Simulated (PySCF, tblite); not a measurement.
# C₇H₇OP: diradical character, part 2 of 3

tblite 0.8.0 and PySCF 2.14.0. Atoms count from 0. Earlier steps stand in the parts before.

## (8) Diradical character: LC-wPBE/def2-SVP, geometry of multiplicity 3

Job settings and geometry (Å):

```
{"job": {"kind": "bs", "xc": "LC-wPBE", "basis": "def2-SVP", "rks": true, "grid": 1}, "charge": 0, "high_spin_multiplicity": 3}
P     -0.110425     3.024638    -0.837725
C      0.498955     1.382567    -0.456290
C     -0.390116     0.349814    -0.054632
O     -1.688673     0.694797     0.012367
C     -2.633080    -0.256517     0.417059
C      0.095306    -0.925523     0.240691
C      1.462748    -1.189713     0.140556
C      2.354232    -0.192536    -0.251682
C      1.870655     1.078021    -0.545550
H     -2.670978    -1.115594    -0.275403
H     -2.428228    -0.628079     1.436346
H     -3.607210     0.248053     0.411471
H     -0.583385    -1.721364     0.548541
H      1.829311    -2.192248     0.373564
H      3.422486    -0.404707    -0.328484
H      2.563304     1.866174    -0.853649
```

Method: LC-wPBE/def2-SVP high-spin, broken-symmetry and restricted single points, gas phase.

Log:

```text
high-spin state, multiplicity 3
final grid: 65160 points
cycle   1  E = -686.7508115526  dE = -4.055e-02  |g| = 7.220e-02  |ddm| = 7.117e-01
cycle   2  E = -686.7555266973  dE = -4.715e-03  |g| = 4.787e-02  |ddm| = 1.530e-01
cycle   3  E = -686.7575452325  dE = -2.019e-03  |g| = 2.528e-02  |ddm| = 6.307e-02
cycle   4  E = -686.7592937743  dE = -1.749e-03  |g| = 1.807e-02  |ddm| = 6.746e-02
cycle   5  E = -686.7606444752  dE = -1.351e-03  |g| = 1.099e-02  |ddm| = 6.945e-02
cycle   6  E = -686.7617355520  dE = -1.091e-03  |g| = 4.836e-03  |ddm| = 1.019e-01
cycle   7  E = -686.7619014517  dE = -1.659e-04  |g| = 2.659e-03  |ddm| = 3.713e-02
cycle   8  E = -686.7619479647  dE = -4.651e-05  |g| = 1.323e-03  |ddm| = 2.295e-02
cycle   9  E = -686.7619553849  dE = -7.420e-06  |g| = 4.300e-04  |ddm| = 9.923e-03
cycle  10  E = -686.7619559437  dE = -5.588e-07  |g| = 2.030e-04  |ddm| = 1.906e-03
cycle  11  E = -686.7619560769  dE = -1.332e-07  |g| = 1.074e-04  |ddm| = 7.331e-04
cycle  12  E = -686.7619561245  dE = -4.755e-08  |g| = 4.601e-05  |ddm| = 4.445e-04
cycle  13  E = -686.7619561328  dE = -8.293e-09  |g| = 2.751e-05  |ddm| = 2.064e-04
converged SCF energy = -686.7619561328

broken-symmetry state, M_S = 0, start: spins of the second site flipped
final grid: 65160 points
cycle   1  E = -686.7476955427  dE = -4.603e-03  |g| = 2.248e-02  |ddm| = 1.444e-01
cycle   2  E = -686.7484895639  dE = -7.940e-04  |g| = 1.082e-02  |ddm| = 5.181e-02
cycle   3  E = -686.7489029071  dE = -4.133e-04  |g| = 6.389e-03  |ddm| = 4.091e-02
cycle   4  E = -686.7491621166  dE = -2.592e-04  |g| = 4.883e-03  |ddm| = 3.274e-02
cycle   5  E = -686.7493585669  dE = -1.965e-04  |g| = 2.850e-03  |ddm| = 3.845e-02
cycle   6  E = -686.7494251416  dE = -6.657e-05  |g| = 1.624e-03  |ddm| = 2.485e-02
cycle   7  E = -686.7494422808  dE = -1.714e-05  |g| = 6.786e-04  |ddm| = 1.466e-02
cycle   8  E = -686.7494442120  dE = -1.931e-06  |g| = 2.742e-04  |ddm| = 4.468e-03
cycle   9  E = -686.7494445249  dE = -3.129e-07  |g| = 1.396e-04  |ddm| = 1.729e-03
cycle  10  E = -686.7494445793  dE = -5.445e-08  |g| = 9.006e-05  |ddm| = 4.194e-04
cycle  11  E = -686.7494446100  dE = -3.065e-08  |g| = 6.965e-05  |ddm| = 3.646e-04
cycle  12  E = -686.7494446484  dE = -3.838e-08  |g| = 6.353e-05  |ddm| = 3.726e-04
cycle  13  E = -686.7494446775  dE = -2.917e-08  |g| = 6.097e-05  |ddm| = 2.925e-04
cycle  14  E = -686.7494447165  dE = -3.895e-08  |g| = 5.903e-05  |ddm| = 4.106e-04
cycle  15  E = -686.7494447914  dE = -7.495e-08  |g| = 5.624e-05  |ddm| = 7.972e-04
cycle  16  E = -686.7494449442  dE = -1.528e-07  |g| = 5.063e-05  |ddm| = 1.805e-03
cycle  17  E = -686.7494451876  dE = -2.434e-07  |g| = 4.095e-05  |ddm| = 3.135e-03
cycle  18  E = -686.7494453666  dE = -1.789e-07  |g| = 2.814e-05  |ddm| = 3.870e-03
cycle  19  E = -686.7494454184  dE = -5.185e-08  |g| = 1.947e-05  |ddm| = 2.273e-03
cycle  20  E = -686.7494454315  dE = -1.307e-08  |g| = 1.485e-05  |ddm| = 1.071e-03
cycle  21  E = -686.7494454471  dE = -1.562e-08  |g| = 1.074e-05  |ddm| = 6.031e-04
cycle  22  E = -686.7494454486  dE = -1.536e-09  |g| = 6.656e-06  |ddm| = 3.429e-04
converged SCF energy = -686.7494454486

<S^2> high spin = 2.0590, broken symmetry = 1.0589
E(HS) - E(BS) = -2745.78 cm-1
J_noodleman = 2745.78 cm-1
J_unprojected = 1372.89 cm-1
J_yamaguchi = 2745.49 cm-1

restricted closed-shell singlet
final grid: 65160 points
cycle   1  E = -686.7089052569  dE = -3.192e-03  |g| = 5.117e-02  |ddm| = 3.800e-01
cycle   2  E = -686.7094132229  dE = -5.080e-04  |g| = 4.550e-02  |ddm| = 1.231e-01
cycle   3  E = -686.7099122711  dE = -4.990e-04  |g| = 8.852e-03  |ddm| = 5.625e-02
cycle   4  E = -686.7099522216  dE = -3.995e-05  |g| = 4.089e-03  |ddm| = 1.875e-02
cycle   5  E = -686.7099813214  dE = -2.910e-05  |g| = 1.803e-03  |ddm| = 2.336e-02
cycle   6  E = -686.7099845534  dE = -3.232e-06  |g| = 5.100e-04  |ddm| = 7.151e-03
cycle   7  E = -686.7099849405  dE = -3.871e-07  |g| = 2.268e-04  |ddm| = 2.452e-03
cycle   8  E = -686.7099849819  dE = -4.140e-08  |g| = 7.922e-05  |ddm| = 5.966e-04
cycle   9  E = -686.7099849974  dE = -1.554e-08  |g| = 4.833e-05  |ddm| = 3.926e-04
cycle  10  E = -686.7099850014  dE = -4.027e-09  |g| = 3.176e-05  |ddm| = 1.628e-04
converged SCF energy = -686.7099850014
```

Run time: 3.6 min. Hardware: 1 thread of Intel Xeon at 2.50GHz, shared host; peak memory 0.78 GiB.

From this job:

```
                                                                           quantity          value
                                                                      J (Yamaguchi)      2745 cm⁻¹
                                                      low less high spin, projected  16.2 kcal/mol
closed shell less high spin (no spin gap: the broken-symmetry state lies far lower)  32.6 kcal/mol
```

## (9) Diradical character: CASSCF and SC-NEVPT2/def2-SVP (8,8), geometry of multiplicity 3

Settings changed since step 8:

```diff
@@ -1,2 +1,2 @@
-{"job": {"kind": "bs", "xc": "LC-wPBE", "basis": "def2-SVP", "rks": true, "grid": 1}, "charge": 0, "high_spin_multiplicity": 3}
+{"job": {"kind": "cas", "basis": "def2-SVP", "active": "natural", "max": 8, "xc": "HF"}, "charge": 0, "high_spin_multiplicity": 3}
 P     -0.110425     3.024638    -0.837725
```

Method: CASSCF and SC-NEVPT2/def2-SVP spin states, gas phase.

Log:

```text
start orbitals: natural orbitals of the high-spin HF determinant (converged)
active space: 8 electrons in 8 orbitals, 32 closed; orbitals optimised for multiplicities 3 1
macro   0  E = -684.3939851005  dE =  0.000e+00  |g| = 5.788e-02
macro   1  E = -684.3953488348  dE = -1.364e-03  |g| = 2.154e-02
macro   2  E = -684.3955417996  dE = -1.930e-04  |g| = 6.554e-03
macro   3  E = -684.3955480158  dE = -6.216e-06  |g| = 2.264e-03
macro   4  E = -684.3955489976  dE = -9.817e-07  |g| = 7.376e-04
macro   5  E = -684.3955491343  dE = -1.367e-07  |g| = 4.054e-04
macro   6  E = -684.3955491811  dE = -4.680e-08  |g| = 1.890e-04
CASSCF converged, mean energy = -684.3955491811
2S+1 = 3  root 0  E(CAS) = -684.41565761  E(NEVPT2) = -685.52563640  occupations 1.960 1.903 1.901 1.000 1.000 0.103 0.097 0.037
2S+1 = 3  root 1  E(CAS) = -684.28826671  occupations 1.919 1.822 1.476 1.075 1.000 0.456 0.179 0.074
2S+1 = 1  root 0  E(CAS) = -684.37544075  E(NEVPT2) = -685.48990462  occupations 1.958 1.900 1.896 1.001 0.999 0.108 0.100 0.039
2S+1 = 1  root 1  E(CAS) = -684.36927700  occupations 1.961 1.907 1.906 1.146 0.856 0.095 0.093 0.035
2S+1 = 1  root 2  E(CAS) = -684.32664609  occupations 1.962 1.913 1.906 1.141 0.856 0.095 0.092 0.035
D(spin-spin) = 0.3149 cm-1, E/D = 0.007
D(spin-orbit) = 2.3087 cm-1, D(total) = 2.6236 cm-1, E/D = 0.001
```

Wall time 39 s (1 thread of Intel Xeon at 2.50GHz, shared host); peak memory 0.73 GiB.

In short:

```
                   quantity          value
                 J (CASSCF)      4413 cm⁻¹
                 J (NEVPT2)      3921 cm⁻¹
low less high spin (NEVPT2)  22.4 kcal/mol
         diradical index y0           1.00
               zero-field D     2.624 cm⁻¹
```

## (10) Diradical character: CASSCF and SC-NEVPT2/def2-SV(P) (6,6), geometry of multiplicity 3

Settings changed since step 9:

```diff
@@ -1,2 +1,2 @@
-{"job": {"kind": "cas", "basis": "def2-SVP", "active": "natural", "max": 8, "xc": "HF"}, "charge": 0, "high_spin_multiplicity": 3}
+{"job": {"kind": "cas", "basis": "def2-SV(P)", "active": "natural", "max": 8, "thr": 0.006, "orbitals": "average", "xc": "BHandHLYP", "x2c": false}, "charge": 0, "high_spin_multiplicity": 3}
 P     -0.110425     3.024638    -0.837725
```

With the program's defaults for keys left out, this is: CASSCF and SC-NEVPT2/def2-SV(P) spin states, gas phase.

Log:

```text
start orbitals: natural orbitals of the high-spin BHandHLYP determinant (converged)
active space: 6 electrons in 6 orbitals, 33 closed; orbitals optimised for multiplicities 3 1
macro   0  E = -684.3245350537  dE =  0.000e+00  |g| = 5.803e-01
macro   1  E = -684.3406450861  dE = -1.611e-02  |g| = 1.038e-01
macro   2  E = -684.3416475861  dE = -1.003e-03  |g| = 3.645e-02
macro   3  E = -684.3417736832  dE = -1.261e-04  |g| = 1.157e-02
macro   4  E = -684.3419087954  dE = -1.351e-04  |g| = 1.939e-02
macro   5  E = -684.3422946409  dE = -3.858e-04  |g| = 7.127e-02
macro   6  E = -684.3422408632  step rejected
macro   7  E = -684.3424588451  dE = -1.642e-04  |g| = 8.341e-02
macro   8  E = -684.3428582307  dE = -3.994e-04  |g| = 7.840e-02
macro   9  E = -684.3433710290  dE = -5.128e-04  |g| = 3.354e-02
macro  10  E = -684.3435532938  dE = -1.823e-04  |g| = 1.229e-02
macro  11  E = -684.3436067652  dE = -5.347e-05  |g| = 1.303e-02
macro  12  E = -684.3437819579  dE = -1.752e-04  |g| = 1.795e-02
macro  13  E = -684.3438747625  dE = -9.280e-05  |g| = 1.645e-02
macro  14  E = -684.3439283610  dE = -5.360e-05  |g| = 8.951e-03
macro  15  E = -684.3439426987  dE = -1.434e-05  |g| = 3.017e-03
macro  16  E = -684.3439440975  dE = -1.399e-06  |g| = 1.136e-03
macro  17  E = -684.3439447131  dE = -6.156e-07  |g| = 8.058e-04
macro  18  E = -684.3439448862  dE = -1.731e-07  |g| = 5.425e-04
macro  19  E = -684.3439449665  dE = -8.029e-08  |g| = 2.584e-04
CASSCF converged, mean energy = -684.3439449665
2S+1 = 3  root 0  E(CAS) = -684.36443581  E(NEVPT2) = -685.45761411  occupations 1.937 1.929 1.000 0.999 0.073 0.062
2S+1 = 3  root 1  E(CAS) = -684.22223654  E(NEVPT2) = -685.33003383  occupations 1.876 1.516 1.054 1.000 0.433 0.121
2S+1 = 1  root 0  E(CAS) = -684.32345412  E(NEVPT2) = -685.42198124  occupations 1.935 1.923 1.001 0.998 0.078 0.064
2S+1 = 1  root 1  E(CAS) = -684.31868095  E(NEVPT2) = -685.41775998  occupations 1.939 1.934 1.168 0.834 0.066 0.060
2S+1 = 1  root 2  E(CAS) = -684.27583324  E(NEVPT2) = -685.37807047  occupations 1.941 1.936 1.163 0.834 0.066 0.060
D(spin-spin) = 0.3168 cm-1, E/D = 0.006
D(spin-orbit) = 2.6129 cm-1, D(total) = 2.9297 cm-1, E/D = 0.001
```

It took 81 s on 1 thread of Intel Xeon at 2.50GHz, shared host; peak memory 0.77 GiB.

In short:

```
                   quantity          value
                 J (CASSCF)      4497 cm⁻¹
                 J (NEVPT2)      3910 cm⁻¹
low less high spin (NEVPT2)  22.4 kcal/mol
         diradical index y0           1.00
               zero-field D     2.930 cm⁻¹
```

## (11) Diradical character: CASSCF and SC-NEVPT2/def2-SVP (2,2), geometry of multiplicity 1

Job settings and geometry (Å):

```
{"job": {"kind": "cas", "basis": "def2-SVP", "active": "magnetic"}, "charge": 0, "high_spin_multiplicity": 3}
P     -0.102474     3.018173    -0.840115
C      0.499341     1.385764    -0.457175
C     -0.391486     0.350190    -0.054331
O     -1.689129     0.694780     0.010457
C     -2.635131    -0.257020     0.410928
C      0.093834    -0.923766     0.243301
C      1.461656    -1.189209     0.145746
C      2.354429    -0.191639    -0.247051
C      1.874426     1.077887    -0.543579
H     -2.668489    -1.116456    -0.281282
H     -2.435052    -0.627576     1.431529
H     -3.609518     0.246958     0.399920
H     -0.585333    -1.719080     0.551578
H      1.827609    -2.191480     0.380820
H      3.422626    -0.405129    -0.321763
H      2.567595     1.865386    -0.851804
```

Level: CASSCF and SC-NEVPT2/def2-SVP spin states, gas phase.

Log:

```text
start orbitals: natural orbitals of the high-spin HF determinant (converged)
active space: 2 electrons in 2 orbitals, 35 closed; orbitals optimised for multiplicities 3 1
macro   0  E = -684.3163594348  dE =  0.000e+00  |g| = 9.394e-02
macro   1  E = -684.3194860522  dE = -3.127e-03  |g| = 4.276e-02
macro   2  E = -684.3210881491  dE = -1.602e-03  |g| = 3.419e-02
macro   3  E = -684.3212941843  dE = -2.060e-04  |g| = 1.683e-02
macro   4  E = -684.3213590393  dE = -6.486e-05  |g| = 4.523e-03
macro   5  E = -684.3213608904  dE = -1.851e-06  |g| = 1.543e-03
macro   6  E = -684.3213611641  dE = -2.737e-07  |g| = 6.288e-04
macro   7  E = -684.3213612053  dE = -4.118e-08  |g| = 1.539e-04
CASSCF converged, mean energy = -684.3213612053
2S+1 = 3  root 0  E(CAS) = -684.34250627  E(NEVPT2) = -685.52353011  occupations 1.000 1.000
2S+1 = 1  root 0  E(CAS) = -684.30021614  E(NEVPT2) = -685.48548513  occupations 1.002 0.998
2S+1 = 1  root 1  E(CAS) = -684.29890542  E(NEVPT2) = -685.48469681  occupations 1.249 0.751
2S+1 = 1  root 2  E(CAS) = -684.25523557  E(NEVPT2) = -685.44293831  occupations 1.249 0.751
D(spin-spin) = 0.3061 cm-1, E/D = 0.005
D(spin-orbit) = 2.6196 cm-1, D(total) = 2.9257 cm-1, E/D = 0.001
```

Run time: 42 s. Hardware: 1 thread of Intel Xeon at 2.50GHz, shared host; peak memory 0.71 GiB.

In short:

```
                   quantity          value
                 J (CASSCF)      4641 cm⁻¹
                 J (NEVPT2)      4175 cm⁻¹
low less high spin (NEVPT2)  23.9 kcal/mol
         diradical index y0           1.00
               zero-field D     2.926 cm⁻¹
```

## (12) Diradical character: CASSCF and SC-NEVPT2/def2-SVP (8,8), geometry of multiplicity 1

Settings changed since step 11:

```diff
@@ -1,2 +1,2 @@
-{"job": {"kind": "cas", "basis": "def2-SVP", "active": "magnetic"}, "charge": 0, "high_spin_multiplicity": 3}
+{"job": {"kind": "cas", "basis": "def2-SVP", "active": "natural", "max": 8}, "charge": 0, "high_spin_multiplicity": 3}
 P     -0.102474     3.018173    -0.840115
```

Level: CASSCF and SC-NEVPT2/def2-SVP spin states, gas phase.

Log:

```text
start orbitals: natural orbitals of the high-spin HF determinant (converged)
active space: 8 electrons in 8 orbitals, 32 closed; orbitals optimised for multiplicities 3 1
macro   0  E = -684.3939555840  dE =  0.000e+00  |g| = 5.741e-02
macro   1  E = -684.3952911330  dE = -1.336e-03  |g| = 2.125e-02
macro   2  E = -684.3954793918  dE = -1.883e-04  |g| = 6.483e-03
macro   3  E = -684.3954855585  dE = -6.167e-06  |g| = 2.239e-03
macro   4  E = -684.3954865331  dE = -9.745e-07  |g| = 7.360e-04
macro   5  E = -684.3954866674  dE = -1.344e-07  |g| = 4.045e-04
macro   6  E = -684.3954867133  dE = -4.582e-08  |g| = 1.854e-04
CASSCF converged, mean energy = -684.3954867133
2S+1 = 3  root 0  E(CAS) = -684.41532913  E(NEVPT2) = -685.52544476  occupations 1.960 1.903 1.900 1.000 1.000 0.104 0.097 0.037
2S+1 = 3  root 1  E(CAS) = -684.28958918  occupations 1.919 1.829 1.476 1.073 1.000 0.458 0.172 0.073
2S+1 = 1  root 0  E(CAS) = -684.37564430  E(NEVPT2) = -685.49012837  occupations 1.958 1.900 1.895 1.001 0.999 0.109 0.100 0.039
2S+1 = 1  root 1  E(CAS) = -684.36888499  occupations 1.961 1.907 1.906 1.158 0.845 0.095 0.093 0.035
2S+1 = 1  root 2  E(CAS) = -684.32642380  occupations 1.962 1.912 1.906 1.152 0.845 0.095 0.093 0.035
D(spin-spin) = 0.3123 cm-1, E/D = 0.007
D(spin-orbit) = 2.2943 cm-1, D(total) = 2.6065 cm-1, E/D = 0.001
```

Wall time 24 s (1 thread of Intel Xeon at 2.50GHz, shared host); peak memory 0.71 GiB.

From this job:

```
                   quantity          value
                 J (CASSCF)      4355 cm⁻¹
                 J (NEVPT2)      3876 cm⁻¹
low less high spin (NEVPT2)  22.2 kcal/mol
         diradical index y0           1.00
               zero-field D     2.607 cm⁻¹
```

(Part 2 of 3 ends here.)
